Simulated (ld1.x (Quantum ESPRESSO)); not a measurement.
# An ultrasoft potential for platinum, from input to tests, part 2 of 2

Aim: build the potential from the settings below, then test how well it stands in for the atom: other configurations, scattering, ghost states and the plane-wave cutoff that it needs.

ld1.x (Quantum ESPRESSO) 7.5; PBE, scalar-relativistic. Earlier steps stand in the parts before.

## Step 3: Configuration tests

Contents of Pt.test.in:

```
 &input
   title='Pt', zed=78., rel=1, dft='PBE', iswitch=2,
   config='[Xe] 4f14 5d9 6s1 6p0'
 /
 &test
   file_pseudo='Pt.UPF', nconf=8,
   configts(1)='5s2 5p6 5d9 6s1 6p0',
   configts(2)='5s2 5p6 5d9 6s0 6p0',
   configts(3)='5s2 5p6 5d8 6s0 6p0',
   configts(4)='5s2 5p6 5d7 6s0 6p0',
   configts(5)='5s2 5p6 5d8 6s1 6p1',
   configts(6)='5s2 5p6 5d8 6s1 6p0',
   configts(7)='5s2 5p6 5d6 6s0 6p0',
   configts(8)='5s2 5p6 5d10 6s0 6p0'
 /
```

Command:

```
$ ld1.x < Pt.test.in > Pt.test.out
```

Pt.test.out, the pseudopotential blocks:

```text
     ---------------------- Testing the pseudopotential ----------------------

     Pt
     scalar relativistic calculation

     atomic number is 78.00   valence charge is 18.00
     dft =PBE   lsd =0 sic =0 latt =0  beta=0.20 tr2=1.0E-14
     mesh =1277 r(mesh) =  98.81913 xmin = -7.00 dx = 0.01250

     n l     nl             e AE (Ry)        e PS (Ry)    De AE-PS (Ry)
     1 0     5S   1( 2.00)       -7.48353       -7.48350       -0.00003
     2 1     5P   1( 6.00)       -4.11726       -4.11726        0.00000
     3 2     5D   1( 9.00)       -0.45135       -0.45135       -0.00000
     2 0     6S   1( 1.00)       -0.41593       -0.41589       -0.00003
     3 1     6P   1( 0.00)       -0.06177       -0.06176       -0.00001

     eps = 1.3E-15  iter =  6

     Etot =  -36827.040744 Ry,  -18413.520372 Ha, -501057.414987 eV
     Etotps =  -305.456126 Ry,    -152.728063 Ha,   -4155.942312 eV

     Ekin =      74.213257 Ry,      37.106629 Ha,    1009.722802 eV
     Encl =    -520.055429 Ry,    -260.027715 Ha,   -7075.714577 eV
     Ehrt =     204.916143 Ry,     102.458071 Ha,    2788.026152 eV
     Ecxc =     -92.079761 Ry,     -46.039881 Ha,   -1252.808974 eV
     (Ecc =     -61.495082 Ry,     -30.747541 Ha,    -836.683209 eV)
     Epseu=      27.549665 Ry,      13.774832 Ha,     374.832285 eV

     ---------------------- End of pseudopotential test ----------------------

     ---------------------- Testing the pseudopotential ----------------------

     Pt
     scalar relativistic calculation

     atomic number is 78.00   valence charge is 18.00
     dft =PBE   lsd =0 sic =0 latt =0  beta=0.20 tr2=1.0E-14
     mesh =1277 r(mesh) =  98.81913 xmin = -7.00 dx = 0.01250

     n l     nl             e AE (Ry)        e PS (Ry)    De AE-PS (Ry)
     1 0     5S   1( 2.00)       -8.08868       -8.08358       -0.00510  !
     2 1     5P   1( 6.00)       -4.72626       -4.71051       -0.01575  !
     3 2     5D   1( 9.00)       -1.05131       -1.04885       -0.00246
     2 0     6S   1( 0.00)       -0.94666       -0.97184        0.02518  !
     3 1     6P   1( 0.00)       -0.48931       -0.50608        0.01677  !

     eps = 3.3E-15  iter = 12

     Etot =  -36826.365005 Ry,  -18413.182502 Ha, -501048.221089 eV
     Etotps =  -304.770866 Ry,    -152.385433 Ha,   -4146.618875 eV
     dEtot_ae =       0.675739 Ry
     dEtot_ps =       0.685260 Ry,   Delta E=      -0.009521 Ry

     Ekin =      73.553752 Ry,      36.776876 Ha,    1000.749776 eV
     Encl =    -509.548855 Ry,    -254.774427 Ha,   -6932.765349 eV
     Ehrt =     194.365501 Ry,      97.182750 Ha,    2644.477360 eV
     Ecxc =     -91.882159 Ry,     -45.941079 Ha,   -1250.120452 eV
     (Ecc =     -61.495082 Ry,     -30.747541 Ha,    -836.683209 eV)
     Epseu=      28.740894 Ry,      14.370447 Ha,     391.039790 eV

     ---------------------- End of pseudopotential test ----------------------

     ---------------------- Testing the pseudopotential ----------------------

     Pt
     scalar relativistic calculation

     atomic number is 78.00   valence charge is 18.00
     dft =PBE   lsd =0 sic =0 latt =0  beta=0.20 tr2=1.0E-14
     mesh =1277 r(mesh) =  98.81913 xmin = -7.00 dx = 0.01250

     n l     nl             e AE (Ry)        e PS (Ry)    De AE-PS (Ry)
     1 0     5S   1( 2.00)       -9.02316       -9.01664       -0.00652  !
     2 1     5P   1( 6.00)       -5.64791       -5.63326       -0.01465  !
     3 2     5D   1( 8.00)       -1.90197       -1.89809       -0.00388
     2 0     6S   1( 0.00)       -1.62679       -1.65245        0.02566  !
     3 1     6P   1( 0.00)       -1.05468       -1.07546        0.02078  !

     eps = 6.1E-15  iter = 19

     Etot =  -36824.897554 Ry,  -18412.448777 Ha, -501028.255408 eV
     Etotps =  -303.306441 Ry,    -151.653221 Ha,   -4126.694362 eV
     dEtot_ae =       2.143189 Ry
     dEtot_ps =       2.149685 Ry,   Delta E=      -0.006495 Ry

     Ekin =      72.675418 Ry,      36.337709 Ha,     988.799430 eV
     Encl =    -492.552640 Ry,    -246.276320 Ha,   -6701.520066 eV
     Ehrt =     179.495369 Ry,      89.747685 Ha,    2442.158910 eV
     Ecxc =     -90.998602 Ry,     -45.499301 Ha,   -1238.099057 eV
     (Ecc =     -61.495082 Ry,     -30.747541 Ha,    -836.683209 eV)
     Epseu=      28.074014 Ry,      14.037007 Ha,     381.966422 eV

     ---------------------- End of pseudopotential test ----------------------

     ---------------------- Testing the pseudopotential ----------------------

     Pt
     scalar relativistic calculation

     atomic number is 78.00   valence charge is 18.00
     dft =PBE   lsd =0 sic =0 latt =0  beta=0.20 tr2=1.0E-14
     mesh =1277 r(mesh) =  98.81913 xmin = -7.00 dx = 0.01250

     n l     nl             e AE (Ry)        e PS (Ry)    De AE-PS (Ry)
     1 0     5S   1( 2.00)      -10.07200      -10.06650       -0.00549  !
     2 1     5P   1( 6.00)       -6.67718       -6.66769       -0.00949  !
     3 2     5D   1( 7.00)       -2.84915       -2.84506       -0.00409
     2 0     6S   1( 0.00)       -2.37844       -2.39793        0.01949  !
     3 1     6P   1( 0.00)       -1.70109       -1.71575        0.01466  !

     eps = 7.6E-15  iter = 11

     Etot =  -36822.529665 Ry,  -18411.264833 Ha, -500996.038641 eV
     Etotps =  -300.942192 Ry,    -150.471096 Ha,   -4094.527114 eV
     dEtot_ae =       4.511078 Ry
     dEtot_ps =       4.513934 Ry,   Delta E=      -0.002856 Ry

     Ekin =      71.503963 Ry,      35.751981 Ha,     972.860974 eV
     Encl =    -473.265381 Ry,    -236.632690 Ha,   -6439.103537 eV
     Ehrt =     163.798619 Ry,      81.899309 Ha,    2228.593740 eV
     Ecxc =     -89.940788 Ry,     -44.970394 Ha,   -1223.706754 eV
     (Ecc =     -61.495082 Ry,     -30.747541 Ha,    -836.683209 eV)
     Epseu=      26.961395 Ry,      13.480697 Ha,     366.828464 eV

     ---------------------- End of pseudopotential test ----------------------

     ---------------------- Testing the pseudopotential ----------------------

     Pt
     scalar relativistic calculation

     atomic number is 78.00   valence charge is 18.00
     dft =PBE   lsd =0 sic =0 latt =0  beta=0.20 tr2=1.0E-14
     mesh =1277 r(mesh) =  98.81913 xmin = -7.00 dx = 0.01250

     n l     nl             e AE (Ry)        e PS (Ry)    De AE-PS (Ry)
     1 0     5S   1( 2.00)       -7.83386       -7.85898        0.02512  !
     2 1     5P   1( 6.00)       -4.45626       -4.48620        0.02994  !
     3 2     5D   1( 8.00)       -0.73195       -0.74600        0.01405  !
     2 0     6S   1( 1.00)       -0.58012       -0.57293       -0.00719  !
     3 1     6P   1( 1.00)       -0.15448       -0.15146       -0.00302

     eps = 6.3E-15  iter = 15

     Etot =  -36826.558011 Ry,  -18413.279005 Ha, -501050.847068 eV
     Etotps =  -304.966647 Ry,    -152.483324 Ha,   -4149.282619 eV
     dEtot_ae =       0.482733 Ry
     dEtot_ps =       0.489478 Ry,   Delta E=      -0.006745 Ry

     Ekin =      75.875219 Ry,      37.937609 Ha,    1032.334939 eV
     Encl =    -512.929713 Ry,    -256.464857 Ha,   -6978.764272 eV
     Ehrt =     199.121165 Ry,      99.560582 Ha,    2709.181465 eV
     Ecxc =     -91.426277 Ry,     -45.713139 Ha,   -1243.917869 eV
     (Ecc =     -61.495082 Ry,     -30.747541 Ha,    -836.683209 eV)
     Epseu=      24.392959 Ry,      12.196480 Ha,     331.883119 eV

     ---------------------- End of pseudopotential test ----------------------

     ---------------------- Testing the pseudopotential ----------------------

     Pt
     scalar relativistic calculation

     atomic number is 78.00   valence charge is 18.00
     dft =PBE   lsd =0 sic =0 latt =0  beta=0.20 tr2=1.0E-14
     mesh =1277 r(mesh) =  98.81913 xmin = -7.00 dx = 0.01250

     n l     nl             e AE (Ry)        e PS (Ry)    De AE-PS (Ry)
     1 0     5S   1( 2.00)       -8.31551       -8.32185        0.00633  !
     2 1     5P   1( 6.00)       -4.93925       -4.94948        0.01023  !
     3 2     5D   1( 8.00)       -1.21272       -1.21669        0.00397
     2 0     6S   1( 1.00)       -1.02650       -1.01866       -0.00784  !
     3 1     6P   1( 0.00)       -0.53658       -0.53101       -0.00557  !

     eps = 1.8E-15  iter = 14

     Etot =  -36826.219990 Ry,  -18413.109995 Ha, -501046.248059 eV
     Etotps =  -304.633571 Ry,    -152.316786 Ha,   -4144.750889 eV
     dEtot_ae =       0.820754 Ry
     dEtot_ps =       0.822554 Ry,   Delta E=      -0.001800 Ry

     Ekin =      73.617172 Ry,      36.808586 Ha,    1001.612650 eV
     Encl =    -504.749917 Ry,    -252.374959 Ha,   -6867.472476 eV
     Ehrt =     190.924394 Ry,      95.462197 Ha,    2597.658713 eV
     Ecxc =     -91.249864 Ry,     -45.624932 Ha,   -1241.517652 eV
     (Ecc =     -61.495082 Ry,     -30.747541 Ha,    -836.683209 eV)
     Epseu=      26.824644 Ry,      13.412322 Ha,     364.967876 eV

     ---------------------- End of pseudopotential test ----------------------

     ---------------------- Testing the pseudopotential ----------------------

     Pt
     scalar relativistic calculation

     atomic number is 78.00   valence charge is 18.00
     dft =PBE   lsd =0 sic =0 latt =0  beta=0.20 tr2=1.0E-14
     mesh =1277 r(mesh) =  98.81913 xmin = -7.00 dx = 0.01250

     n l     nl             e AE (Ry)        e PS (Ry)    De AE-PS (Ry)
     1 0     5S   1( 2.00)      -11.21341      -11.21411        0.00070
     2 1     5P   1( 6.00)       -7.79279       -7.79505        0.00226
     3 2     5D   1( 6.00)       -3.87548       -3.87396       -0.00152
     2 0     6S   1( 0.00)       -3.18993       -3.19377        0.00384
     3 1     6P   1( 0.00)       -2.41356       -2.40709       -0.00647  !

     eps = 9.0E-16  iter = 12

     Etot =  -36819.174261 Ry,  -18409.587130 Ha, -500950.386034 eV
     Etotps =  -297.589007 Ry,    -148.794504 Ha,   -4048.904709 eV
     dEtot_ae =       7.866483 Ry
     dEtot_ps =       7.867119 Ry,   Delta E=      -0.000636 Ry

     Ekin =      70.016208 Ry,      35.008104 Ha,     952.619043 eV
     Encl =    -451.997065 Ry,    -225.998532 Ha,   -6149.733353 eV
     Ehrt =     147.735791 Ry,      73.867895 Ha,    2010.047833 eV
     Ecxc =     -88.731618 Ry,     -44.365809 Ha,   -1207.255163 eV
     (Ecc =     -61.495082 Ry,     -30.747541 Ha,    -836.683209 eV)
     Epseu=      25.387676 Ry,      12.693838 Ha,     345.416931 eV

     ---------------------- End of pseudopotential test ----------------------

     ---------------------- Testing the pseudopotential ----------------------

     Pt
     scalar relativistic calculation

     atomic number is 78.00   valence charge is 18.00
     dft =PBE   lsd =0 sic =0 latt =0  beta=0.20 tr2=1.0E-14
     mesh =1277 r(mesh) =  98.81913 xmin = -7.00 dx = 0.01250

     n l     nl             e AE (Ry)        e PS (Ry)    De AE-PS (Ry)
     1 0     5S   1( 2.00)       -7.30575       -7.30262       -0.00314
     2 1     5P   1( 6.00)       -3.94931       -3.93455       -0.01476  !
     3 2     5D   1(10.00)       -0.32789       -0.32709       -0.00080
     2 0     6S   1( 0.00)       -0.35939       -0.38029        0.02090  !
     3 1     6P   1( 0.00)       -0.04081       -0.04779        0.00698  !

     eps = 5.6E-15  iter = 11

     Etot =  -36827.042042 Ry,  -18413.521021 Ha, -501057.432653 eV
     Etotps =  -305.446232 Ry,    -152.723116 Ha,   -4155.807701 eV
     dEtot_ae =      -0.001298 Ry
     dEtot_ps =       0.009894 Ry,   Delta E=      -0.011192 Ry

     Ekin =      74.112243 Ry,      37.056121 Ha,    1008.348433 eV
     Encl =    -523.659725 Ry,    -261.829863 Ha,   -7124.753522 eV
     Ehrt =     207.631161 Ry,     103.815580 Ha,    2824.965857 eV
     Ecxc =     -92.553424 Ry,     -46.276712 Ha,   -1259.253491 eV
     (Ecc =     -61.495082 Ry,     -30.747541 Ha,    -836.683209 eV)
     Epseu=      29.023514 Ry,      14.511757 Ha,     394.885022 eV

     ---------------------- End of pseudopotential test ----------------------
```

The tests as a table, with energies relative to 5s2 5p6 5d9 6s1 6p0.

| valence configuration | charge | ΔE all-electron (eV) | error AE − PS (meV) |
| --- | --- | --- | --- |
| 5s2 5p6 5d9 6s0 6p0 | +1 | 9.194 | -130 |
| 5s2 5p6 5d8 6s0 6p0 | +2 | 29.160 | -88 |
| 5s2 5p6 5d7 6s0 6p0 | +3 | 61.376 | -39 |
| 5s2 5p6 5d8 6s1 6p1 | 0 | 6.568 | -92 |
| 5s2 5p6 5d8 6s1 6p0 | +1 | 11.167 | -24 |
| 5s2 5p6 5d6 6s0 6p0 | +4 | 107.029 | -8.7 |
| 5s2 5p6 5d10 6s0 6p0 | 0 | -0.018 | -152 |

## Step 4: Logarithmic derivatives

Taken from the files of the generation run. The phase is arctan(r·u′/u) with u = r·R, unwrapped, with energies in Ry. A pole is an energy at which the radial function vanishes at the test radius. The pseudo phase is shifted by a multiple of π to meet the all-electron one at the reference energy. Levels narrower than the energy grid can be missing from the poles. Left out: p, where the overlap operator is not positive , so their phases aren't trusted. The last column is the largest difference on the grid between −1 and +1 Ry.

| channel | radius (bohr) | reference (Ry) | poles AE | poles PS | window around the reference with phases within 0.05 rad (Ry) | largest difference near zero (rad) |
| --- | --- | --- | --- | --- | --- | --- |
| s | 2.20 | -0.42 | -7.43, 3.96 | -7.43, 3.84 | the whole range | 0.001 |
| d | 2.20 | -0.45 | 0.45 | 0.45 | the whole range | 0.000 |

Phases (rad) along the scan:

| E (Ry) | s AE | s PS | d AE | d PS |
| --- | --- | --- | --- | --- |
| -9.00 | 1.396 | 1.396 | 1.417 | 1.417 |
| -8.52 | 1.385 | 1.385 | 1.413 | 1.413 |
| -8.04 | 1.363 | 1.362 | 1.408 | 1.408 |
| -7.56 | 0.866 | 0.866 | 1.403 | 1.403 |
| -7.08 | -1.720 | -1.720 | 1.397 | 1.397 |
| -6.60 | -1.748 | -1.748 | 1.390 | 1.390 |
| -6.12 | -1.764 | -1.764 | 1.382 | 1.382 |
| -5.64 | -1.778 | -1.778 | 1.373 | 1.373 |
| -5.16 | -1.792 | -1.792 | 1.363 | 1.363 |
| -4.68 | -1.808 | -1.808 | 1.351 | 1.351 |
| -4.20 | -1.827 | -1.827 | 1.337 | 1.337 |
| -3.72 | -1.850 | -1.850 | 1.319 | 1.319 |
| -3.24 | -1.879 | -1.879 | 1.295 | 1.295 |
| -2.76 | -1.917 | -1.917 | 1.263 | 1.263 |
| -2.28 | -1.969 | -1.970 | 1.214 | 1.214 |
| -1.80 | -2.046 | -2.047 | 1.128 | 1.128 |
| -1.32 | -2.171 | -2.171 | 0.932 | 0.932 |
| -0.84 | -2.398 | -2.398 | 0.189 | 0.189 |
| -0.36 | -2.852 | -2.852 | -1.115 | -1.115 |
| 0.12 | -3.550 | -3.550 | -1.472 | -1.472 |
| 0.60 | -4.063 | -4.064 | -1.604 | -1.604 |
| 1.08 | -4.322 | -4.324 | -1.682 | -1.682 |
| 1.56 | -4.462 | -4.464 | -1.743 | -1.743 |
| 2.04 | -4.548 | -4.551 | -1.802 | -1.802 |
| 2.52 | -4.607 | -4.610 | -1.871 | -1.871 |
| 3.00 | -4.650 | -4.654 | -1.962 | -1.962 |
| 3.48 | -4.684 | -4.689 | -2.102 | -2.103 |
| 3.96 | -4.713 | -4.719 | -2.357 | -2.360 |
| 4.44 | -4.738 | -4.747 | -2.866 | -2.875 |
| 4.92 | -4.761 | -4.774 | -3.587 | -3.596 |

## Step 5: Cutoff and ghost test in a Bessel basis

This step uses the generator's waves and projectors in a separate script. Basis: spherical Bessel functions vanishing at 20 bohr, q² up to the cutoff; potential fixed at the reference.

No cutoffs are read. The overlap operator is not positive in p (lowest eigenvalue -0.124), so the test is not defined there. The ghost test is not conclusive.

## Step 6: Summary of results

What follows sums up all 2 parts.

| quantity | value |
| --- | --- |
| cutoffs | not determined |
| bound ghosts | not determined |
| largest test error (AE − PS) | -152 meV, for 5s2 5p6 5d10 6s0 6p0 |
| largest phase difference near zero energy, channels read | 0.001 rad |
| lowest eigenvalue of the overlap (Bessel basis) | -0.124 (p) |
| density cutoff estimated by the generator | 235 Ry |

In words: The overlap operator is not positive definite in p, so a plane-wave run would break down once the basis is large enough. By total energies transferability is poor: the largest error is 152 meV on 0.0 eV, for 5s2 5p6 5d10 6s0 6p0. No cutoffs are read. Ghosts could not be judged. Near zero energy the phases of the channels with partial waves that could be evaluated agree within 0.001 rad. These are tests on the free atom; a crystal test is still owed.

Time and hardware: the calculation behind this needed 2.3 s (wall time) on one thread (processor not recorded).
